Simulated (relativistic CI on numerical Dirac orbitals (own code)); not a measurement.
**Mt¹⁰⁰⁺: one ion under different settings**

Aim: see what numerical and physical settings do to the SCF, the total energy and the lowest levels of Mt¹⁰⁰⁺.

Method: Dirac-Coulomb-Breit CI, KLI orbitals optimised for each configuration, model QED (radiative potential, 1s self-energy scaled to tabulated hydrogen-like ionisation energies), numerical settings as typed. Code: relativistic CI on numerical Dirac orbitals (own code) version 3.

### Step 1. Starting point

```
ion            : Mt¹⁰⁰⁺ (Mt CI)
nuclear charge : 109
electrons      : 9
isotope        : A = 277
```

### Step 2. The usual input

Input settings:

```ini
atom Mt  Z=109  charge=100  electrons=9
nucleus A=277  rms_radius_fm=6.0196
hamiltonian dirac-coulomb  breit=on  qed=on  c_scale=1
orbitals kli  potential=per-configuration
slater_scale 1
correlation none
mixing on
grid step=0.0125 r_max=2
scf mixing=0.4 start=green max_iterations=150 tolerance=2e-08 node_fill=0.05
configurations
  [He] 2s2 2p5
end
```

Launch:

```sh
$ python run_levels.py task.json out
```

One command runs all members of the session, one after another, from task.json.

Main fields of the result record, rounded:

```text
{
  "status": "converged",
  "levels [i, E_cm, J2, conf, term, w_term, w_jj]": [
    [0, 0, 3, "2p5", "2P*", 1, 1],
    [1, 76354757, 1, "2p5", "2P*", 1, 1]
  ],
  "total_energy [Ha]": -26030.706544,
  "n_levels_all": 2,
  "overlap": 1.89397e-11,
  "scf_iterations": [8],
  "orbital_energies [Ha]": {"1s": -7007.86, "2s": -1751.51, "2p1/2": -1726.23, "2p3/2": -1371.31},
  "configurations [conf, odd, states, E_av_Ha, breit_Ha, qed_Ha]": [
    ["2p5", 1, 6, -26007.35637, 45.9, 46.72]
  ],
  "scf_steps of the first configuration [iteration, E_Ha, residual, outer_eigenvalue_Ha]": [
    [1, -25987.29015, 4.69, -1530],
    [2, -26000.23218, 2.8, -1465],
    [3, -26007.35722, 0.0396, -1371],
    [4, -26007.35609, 0.00335, -1371],
    [5, -26007.35637, 3.15e-05, -1371],
    [6, -26007.35637, 2.88e-06, -1371],
    [7, -26007.35637, 2.01e-08, -1371],
    [8, -26007.35637, 1.07e-09, -1371]
  ]
}
```

Wall time 0.036 s (1 thread of Neoverse-V1, shared host).

### Step 3. Slater scale 0.5, Breit term off

Changes to the settings of step 2:

```diff
@@ -2,5 +2,5 @@
 nucleus A=277  rms_radius_fm=6.0196
-hamiltonian dirac-coulomb  breit=on  qed=on  c_scale=1
+hamiltonian dirac-coulomb  breit=off  qed=on  c_scale=1
 orbitals kli  potential=per-configuration
-slater_scale 1
+slater_scale 0.5
 correlation none
```

Results of the run:

```text
{
  "status": "converged",
  "levels [i, E_cm, J2, conf, term, w_term]": [
    [0, 0, 3, "2p5", "2P*", 1],
    [1, 77209525, 1, "2p5", "2P*", 1]
  ],
  "total_energy [Ha]": -26077.900251,
  "n_levels_all": 2,
  "overlap": 1.89397e-11,
  "scf_iterations": [8],
  "orbital_energies [Ha]": {"1s": -7007.86, "2s": -1751.51, "2p1/2": -1726.23, "2p3/2": -1371.31},
  "configurations [conf, odd, states, E_av_Ha, breit_Ha, qed_Ha]": [
    ["2p5", 1, 6, -26007.35637, 0, 46.72]
  ],
  "scf_steps of the first configuration [iteration, E_Ha, residual, outer_eigenvalue_Ha]": [
    [1, -25987.29015, 4.69, -1530],
    [2, -26000.23218, 2.8, -1465],
    [3, -26007.35722, 0.0396, -1371],
    [4, -26007.35609, 0.00335, -1371],
    [5, -26007.35637, 3.15e-05, -1371],
    [6, -26007.35637, 2.88e-06, -1371],
    [7, -26007.35637, 2.01e-08, -1371],
    [8, -26007.35637, 1.07e-09, -1371]
  ]
}
```

Run time: 0.036 s. Hardware: 1 thread of Neoverse-V1, shared host.

### Step 4. Nuclear radius 7.8255

Input settings:

```ini
atom Mt  Z=109  charge=100  electrons=9
nucleus A=277  rms_radius_fm=7.8255
hamiltonian dirac-coulomb  breit=on  qed=on  c_scale=1
orbitals kli  potential=per-configuration
slater_scale 1
correlation none
mixing on
grid step=0.0125 r_max=2
scf mixing=0.4 start=green max_iterations=150 tolerance=2e-08 node_fill=0.05
configurations
  [He] 2s2 2p5
end
```

Results of the run:

```text
{
  "status": "converged",
  "levels [i, E_cm, J2, conf, term, w_term]": [
    [0, 0, 3, "2p5", "2P*", 1],
    [1, 76229777, 1, "2p5", "2P*", 1]
  ],
  "total_energy [Ha]": -25991.795053,
  "n_levels_all": 2,
  "overlap": 1.50671e-11,
  "scf_iterations": [7],
  "orbital_energies [Ha]": {"1s": -6992.46, "2s": -1748.25, "2p1/2": -1725.69, "2p3/2": -1371.37},
  "configurations [conf, odd, states, E_av_Ha, breit_Ha, qed_Ha]": [
    ["2p5", 1, 6, -25967.84793, 45.71, 46.12]
  ],
  "scf_steps of the first configuration [iteration, E_Ha, residual, outer_eigenvalue_Ha]": [
    [1, -25947.83318, 4.69, -1530],
    [2, -25960.74197, 2.8, -1465],
    [3, -25967.84875, 0.0395, -1371],
    [4, -25967.84764, 0.00335, -1371],
    [5, -25967.84792, 3.13e-05, -1371],
    [6, -25967.84793, 2.88e-06, -1371],
    [7, -25967.84793, 1.99e-08, -1371]
  ]
}
```

Wall time 0.037 s (1 thread of Neoverse-V1, shared host).

The changed nuclear radius is not that of the isotope named.

### Step 5. QED terms off, Slater scale 1.2

Input settings:

```ini
atom Mt  Z=109  charge=100  electrons=9
nucleus A=277  rms_radius_fm=6.0196
hamiltonian dirac-coulomb  breit=on  qed=off  c_scale=1
orbitals kli  potential=per-configuration
slater_scale 1.2
correlation none
mixing on
grid step=0.0125 r_max=2
scf mixing=0.4 start=green max_iterations=150 tolerance=2e-08 node_fill=0.05
configurations
  [He] 2s2 2p5
end
```

Results of the run:

```text
{
  "status": "converged",
  "levels [i, E_cm, J2, conf, term, w_term]": [
    [0, 0, 3, "2p5", "2P*", 1],
    [1, 76414276, 1, "2p5", "2P*", 1]
  ],
  "total_energy [Ha]": -26077.517452,
  "n_levels_all": 2,
  "overlap": 1.89397e-11,
  "scf_iterations": [8],
  "orbital_energies [Ha]": {"1s": -7007.86, "2s": -1751.51, "2p1/2": -1726.23, "2p3/2": -1371.31},
  "configurations [conf, odd, states, E_av_Ha, breit_Ha, qed_Ha]": [
    ["2p5", 1, 6, -26007.35637, 45.9, 0]
  ],
  "scf_steps of the first configuration [iteration, E_Ha, residual, outer_eigenvalue_Ha]": [
    [1, -25987.29015, 4.69, -1530],
    [2, -26000.23218, 2.8, -1465],
    [3, -26007.35722, 0.0396, -1371],
    [4, -26007.35609, 0.00335, -1371],
    [5, -26007.35637, 3.15e-05, -1371],
    [6, -26007.35637, 2.88e-06, -1371],
    [7, -26007.35637, 2.01e-08, -1371],
    [8, -26007.35637, 1.07e-09, -1371]
  ]
}
```

Wall time 0.011 s (1 thread of Neoverse-V1, shared host).

### Step 6. Grid step 0.04

Input settings:

```ini
atom Mt  Z=109  charge=100  electrons=9
nucleus A=277  rms_radius_fm=6.0196
hamiltonian dirac-coulomb  breit=on  qed=on  c_scale=1
orbitals kli  potential=per-configuration
slater_scale 1
correlation none
mixing on
grid step=0.04 r_max=2
scf mixing=0.4 start=green max_iterations=150 tolerance=2e-08 node_fill=0.05
configurations
  [He] 2s2 2p5
end
```

Results of the run:

```text
{
  "status": "converged",
  "levels [i, E_cm, J2, conf, term, w_term]": [
    [0, 0, 3, "2p5", "2P*", 1],
    [1, 76354747, 1, "2p5", "2P*", 1]
  ],
  "total_energy [Ha]": -26030.706459,
  "n_levels_all": 2,
  "overlap": 6.5861e-12,
  "scf_iterations": [8],
  "orbital_energies [Ha]": {"1s": -7007.86, "2s": -1751.51, "2p1/2": -1726.23, "2p3/2": -1371.31},
  "configurations [conf, odd, states, E_av_Ha, breit_Ha, qed_Ha]": [
    ["2p5", 1, 6, -26007.35542, 45.9, 46.72]
  ],
  "scf_steps of the first configuration [iteration, E_Ha, residual, outer_eigenvalue_Ha]": [
    [1, -25987.2892, 4.69, -1530],
    [2, -26000.23123, 2.8, -1465],
    [3, -26007.35627, 0.0396, -1371],
    [4, -26007.35514, 0.00335, -1371],
    [5, -26007.35542, 3.15e-05, -1371],
    [6, -26007.35542, 2.88e-06, -1371],
    [7, -26007.35542, 2.01e-08, -1371],
    [8, -26007.35542, 1.07e-09, -1371]
  ]
}
```

It took 0.017 s on 1 thread of Neoverse-V1, shared host.

### Step 7. Slater scale 2

Input settings:

```ini
atom Mt  Z=109  charge=100  electrons=9
nucleus A=277  rms_radius_fm=6.0196
hamiltonian dirac-coulomb  breit=on  qed=on  c_scale=1
orbitals kli  potential=per-configuration
slater_scale 2
correlation none
mixing on
grid step=0.0125 r_max=2
scf mixing=0.4 start=green max_iterations=97 tolerance=2e-08 node_fill=0.05
configurations
  [He] 2s2 2p5
end
```

Results of the run:

```text
{
  "status": "converged",
  "levels [i, E_cm, J2, conf, term, w_term]": [
    [0, 0, 3, "2p5", "2P*", 1],
    [1, 76310227, 1, "2p5", "2P*", 1]
  ],
  "total_energy [Ha]": -26030.638912,
  "n_levels_all": 2,
  "overlap": 1.89397e-11,
  "scf_iterations": [8],
  "orbital_energies [Ha]": {"1s": -7007.86, "2s": -1751.51, "2p1/2": -1726.23, "2p3/2": -1371.31},
  "configurations [conf, odd, states, E_av_Ha, breit_Ha, qed_Ha]": [
    ["2p5", 1, 6, -26007.35637, 45.9, 46.72]
  ],
  "scf_steps of the first configuration [iteration, E_Ha, residual, outer_eigenvalue_Ha]": [
    [1, -25987.29015, 4.69, -1530],
    [2, -26000.23218, 2.8, -1465],
    [3, -26007.35722, 0.0396, -1371],
    [4, -26007.35609, 0.00335, -1371],
    [5, -26007.35637, 3.15e-05, -1371],
    [6, -26007.35637, 2.88e-06, -1371],
    [7, -26007.35637, 2.01e-08, -1371],
    [8, -26007.35637, 1.07e-09, -1371]
  ]
}
```

Wall time 0.035 s (1 thread of Neoverse-V1, shared host).

This setting is unsound; the numbers are not properties of the ion.

### Step 8. Comparison

| setting | total energy less usual (Ha) | largest shift of a level among the lowest eight of both runs, same label and place (cm⁻¹) | SCF iterations | time | lowest level | kind of change |
| --- | --- | --- | --- | --- | --- | --- |
| usual | 0 | 0 | 8 | 0.036 s | 2p5 2P°3/2 | - |
| Slater scale 0.5, Breit term off | -47.2 | 855000 | 8 | 0.036 s | 2p5 2P°3/2 | model term |
| nuclear radius 7.8255 | 38.9 | 125000 | 7 | 0.037 s | 2p5 2P°3/2 | unphysical constant |
| QED terms off, Slater scale 1.2 | -46.8 | 59500 | 8 | 0.011 s | 2p5 2P°3/2 | model term |
| grid step 0.04 | 8.49e-05 | 9.90 | 8 | 0.017 s | 2p5 2P°3/2 | numerical |
| Slater scale 2 | 0.0676 | 44500 | 8 | 0.035 s | 2p5 2P°3/2 | unsound |

### Step 9. Summary of results

```
                    quantity           value
lowest level, usual settings      2p5 2P°3/2
                total energy  -26030.7065 Ha
            first excitation      9466.78 eV
```

Among the runs whose levels can be followed, they move most under «Slater scale 0.5, Breit term off» (model term), by up to 855000 cm⁻¹. Only the listed configurations are in the model.
